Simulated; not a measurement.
# ZnMe(CN) (C₂H₃NZn): geometry optimisation

Aim: relax ZnMe(CN) (C₂H₃NZn) at this level.

Computed with an electronic-structure code. Level: RKS PBE0-D4/def2-SVP.

4 further runs of the same task are left out: 4 set aside as unsound or not needed.

### 1 Starting geometry

7 atoms, charge 0, spin multiplicity 1.

Atoms are counted from 1 here; the program's logs count them from 0.

Bond lengths: Zn1–C2 1.925 Å, Zn1–C6 1.917 Å, C2–H3 1.109 Å, C2–H4 1.109 Å, C2–H5 1.109 Å, C6–N7 1.175 Å. Angles: C2–Zn1–C6 180.0°, Zn1–C2–H3 110.9°, Zn1–C2–H4 110.9°, Zn1–C2–H5 110.9°, H3–C2–H4 108.0°, H3–C2–H5 108.0°, H4–C2–H5 108.0°, Zn1–C6–N7 180.0°.

As a file:

```xyz
7

Zn    0.0010    0.0058   -0.5538
C    -0.0024   -0.0145    1.3713
H     0.7795    0.6603    1.7750
H     0.1936   -1.0359    1.7562
H    -0.9825    0.3196    1.7684
C     0.0044    0.0260   -2.4710
N     0.0064    0.0386   -3.6461
```

### 2 Relaxation

input.yaml reads:

```yaml
crystal:
  periodic: [false, false, false]
  atoms:
    - { symbol: Zn, position_ang: [0.000964, 0.005778, -0.553756] }
    - { symbol: C, position_ang: [-0.002424, -0.014492, 1.371303] }
    - { symbol: H, position_ang: [0.779515, 0.660343, 1.77502] }
    - { symbol: H, position_ang: [0.193643, -1.035884, 1.756183] }
    - { symbol: H, position_ang: [-0.982465, 0.31962, 1.768413] }
    - { symbol: C, position_ang: [0.004357, 0.026008, -2.471015] }
    - { symbol: "N", position_ang: [0.0064, 0.038628, -3.646147] }
basis:
  gaussian: { orbitals: def2-SVP }
hamiltonian:
  xc: pbe0
  dispersion: d4
output:
  forces: true
relax:
  f_tol: 0.003
  max_steps: 120
```

On the command line:

```console
> dft run input.yaml --threads 1 --pin off --max-ram 2560MiB --backend cpu --events-out ev --progress --plain --runs-dir out
```

Standard output, cut to the lines that bear on the results:

```text
Warning: RAYON_NUM_THREADS=1 ignored (pool sized by the plan → 1); use --threads N
[...]
Functional definition: PBE0
[...]
964 factors; integrals over basis functions are off by at most 3.3e-4 eV
[...]
mean field -52011.46517882 eV, -1911.3860906844 hartree, gradient 1.2e-5 eV, S^2 0.000000; 0 other end points of the search recorded, 0 dependent functions left out
[...]
reference -52011.46520775 eV, -1911.3860917473 hartree; 26, 26 occupied and 62, 62 virtual orbitals, 964 factors
relax step   1: F+E_penalty+E_count = -52011.55059387 eV  Δ(F+E_penalty+E_count) = +0.000e0 eV  max|allowed force component| = 1.656e0 eV/Å  Δτ_max = 0.0000 Å  (27 SCF iters, accepted)
[...]
relax step   5: F+E_penalty+E_count = -52011.56473005 eV  Δ(F+E_penalty+E_count) = -3.574e-7 eV  max|allowed force component| = 3.442e-3 eV/Å  Δτ_max = 0.0002 Å  (20 SCF iters, accepted)
[...]
relax step   6: F+E_penalty+E_count = -52011.56473029 eV  Δ(F+E_penalty+E_count) = -2.322e-7 eV  max|allowed force component| = 1.825e-4 eV/Å  Δτ_max = 0.0001 Å  (19 SCF iters, accepted)
964 factors; integrals over basis functions are off by at most 3.2e-4 eV
mean field -52011.47928833 eV, -1911.3866091991 hartree, gradient 8.7e-6 eV, S^2 0.000000; 1 other end points of the search recorded, 0 dependent functions left out
[...]
reference -52011.47931724 eV, -1911.3866102618 hartree; 26, 26 occupied and 62, 62 virtual orbitals, 964 factors
Total energy: -52011.56475920 eV, -1911.3897501959 hartree
Atom 0 at     0.000988     0.005844    -0.554363 Å, force    -0.000001    -0.000014    -0.000135 eV/Å
Atom 1 at    -0.002405    -0.014473     1.370565 Å, force     0.000005    -0.000004     0.000141 eV/Å
Atom 2 at     0.773507     0.655124     1.773367 Å, force    -0.000086    -0.000074    -0.000026 eV/Å
Atom 3 at     0.192130    -1.028056     1.754563 Å, force    -0.000022     0.000110    -0.000023 eV/Å
Atom 4 at    -0.974946     0.317020     1.766700 Å, force     0.000105    -0.000036    -0.000020 eV/Å
Atom 5 at     0.004348     0.026113    -2.474572 Å, force    -0.000004     0.000053     0.000183 eV/Å
Atom 6 at     0.006368     0.038430    -3.636258 Å, force     0.000004    -0.000035    -0.000119 eV/Å
Dipole moment:    -0.001482    -0.008989     0.850180 e Å
```

Wall time 25 s (1 thread of Arm Neoverse V1, shared host); peak memory 0.18 GiB.

The steps of the relaxation:

```
step  energy from step 1 (eV)  largest force component (eV/Å)
   1                   0.0000                          1.6558
   2                  -0.0139                          0.1403
   3                  -0.0141                          0.0123
   4                  -0.0141                          0.0041
   5                  -0.0141                          0.0034
   6                  -0.0141                          0.0002
```

Close pairs (by a distance rule), those that changed most:

| bond | before (Å) | after (Å) | change (Å) |
| --- | --- | --- | --- |
| C6–N7 | 1.175 | 1.162 | -0.013 |
| C2–H3 | 1.109 | 1.101 | -0.008 |
| C2–H4 | 1.109 | 1.101 | -0.008 |
| C2–H5 | 1.109 | 1.101 | -0.008 |
| Zn1–C6 | 1.917 | 1.920 | +0.003 |
| Zn1–C2 | 1.925 | 1.925 | -0.000 |

### 3 Outcome

| quantity | value |
| --- | --- |
| energy gained | 0.0141 eV |
| root mean square move | 0.007 Å |
| dipole moment | 4.08 D |

**Reading.** Bond lengths: Zn1–C2 1.925 Å, Zn1–C6 1.920 Å, C2–H3 1.101 Å, C2–H4 1.101 Å, C2–H5 1.101 Å, C6–N7 1.162 Å. Angles: C2–Zn1–C6 180.0°, Zn1–C2–H3 111.0°, Zn1–C2–H4 111.0°, Zn1–C2–H5 111.0°, H3–C2–H4 107.9°, H3–C2–H5 107.9°, H4–C2–H5 107.9°, Zn1–C6–N7 180.0°. No frequencies were computed here.
